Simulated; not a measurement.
# Pt3C: the cost of one run

Computed with an electronic-structure code (DFT PBE, scalar-relativistic, plane waves, PAW, unless a step's input says otherwise).

The COD entry's cell or inner coordinates are ideal or old and differ from later refinements, so a difference from it is no clean test against experiment.

4 further runs of the same task are left out: 1 that didn't finish, 3 set aside as unsound or not needed.

**1. The starting structure**

Symmetry: Fm-3m, No. 225, cubic system. Conventional cell: a = 3.916 Å, b = 3.916 Å, c = 3.916 Å, α = 90.00°, β = 90.00°, γ = 90.00°. Around Pt (site symmetry m-3m) lie 12 Pt at 2.77 Å.

Structure file:

```cif
data_structure
_symmetry_space_group_name_H-M 'P 1'
_symmetry_Int_Tables_number 1
_cell_length_a 2.7689
_cell_length_b 2.7689
_cell_length_c 2.7689
_cell_angle_alpha 60.000
_cell_angle_beta 60.000
_cell_angle_gamma 60.000
_cell_volume 15.01
loop_
_atom_site_label
_atom_site_type_symbol
_atom_site_fract_x
_atom_site_fract_y
_atom_site_fract_z
_atom_site_occupancy
Pt1 Pt 0.00000 0.00000 0.00000 1
```

Source of the structure: the Crystallography Open Database.

**7. Setting up the map**

Atoms count from 1 in the order of the input.

C is moved over the surface cell; relaxed at each place: the height of the adsorbate's atoms and the top layer of the substrate; the origin of the map has the adsorbate above Pt3.

- position of C4 along the first surface vector, from above Pt3: 6 values from 0.000 to 0.833, periodic
- position of C4 along the second surface vector, from above Pt3: 6 values from 0.000 to 0.833, periodic

Relaxed at each point: the height of the adsorbate's atoms and the top layer of the substrate. Points are written as (first, second).

The two vectors of the plane (Å): (2.807, 0.000, 0.000); (0.000, 2.807, 0.000).

(The set-up runs are not shown.)

**8. Point (0/6, 2/6) of the map's two axes**

Input file input.yaml:

```yaml
crystal:
  lattice:
    - [2.8071640675, 0.0, 0.0]
    - [0.0, 2.8071640675, 0.0]
    - [0.0, 0.0, 19.3513901305]
  atoms:
    - { symbol: Pt, position: [0.5, 0.5, 0.2067034964] }
    - { symbol: Pt, position: [0.0, 0.0, 0.3062505503] }
    - { symbol: Pt, position: [0.5, 0.5, 0.4057274479] }
    - { symbol: C, position: [0.5, 0.8333333333, 0.4949987603] }
basis:
  ecutwfc: 420
kpoints:
  mp_grid: { grid: [9, 9, 1] }
hamiltonian:
  xc: pbe
  pseudopotentials: { kind: paw, paw: { folder: soft_1 } }
scf:
  occupations: { method: gaussian, width: 0.1 }
output:
  forces: true
  eigenvalues: true
  write_density: true
  write_potential: true
  elf: true
  volumetric_format: npy
relax:
  adjacent_minimum: "off"
  f_tol: 0.025
  max_steps: 30
  constraints: [{ sites: [0, 1] }, { sites: [3], fix: xy }]
efield:
  axis: 3
  dipole_correction: true
  ramp_width: 0.04
```

The run is started by

```bash
$ dft run input.yaml --threads 1 --pin off --max-ram 3072MiB --backend cpu --events-out ev --progress --plain --runs-dir out
```

Q: Estimate wall time and peak memory on 1 thread of Arm Neoverse V1, shared host.

About 97 s, with a peak of 0.43 GiB.
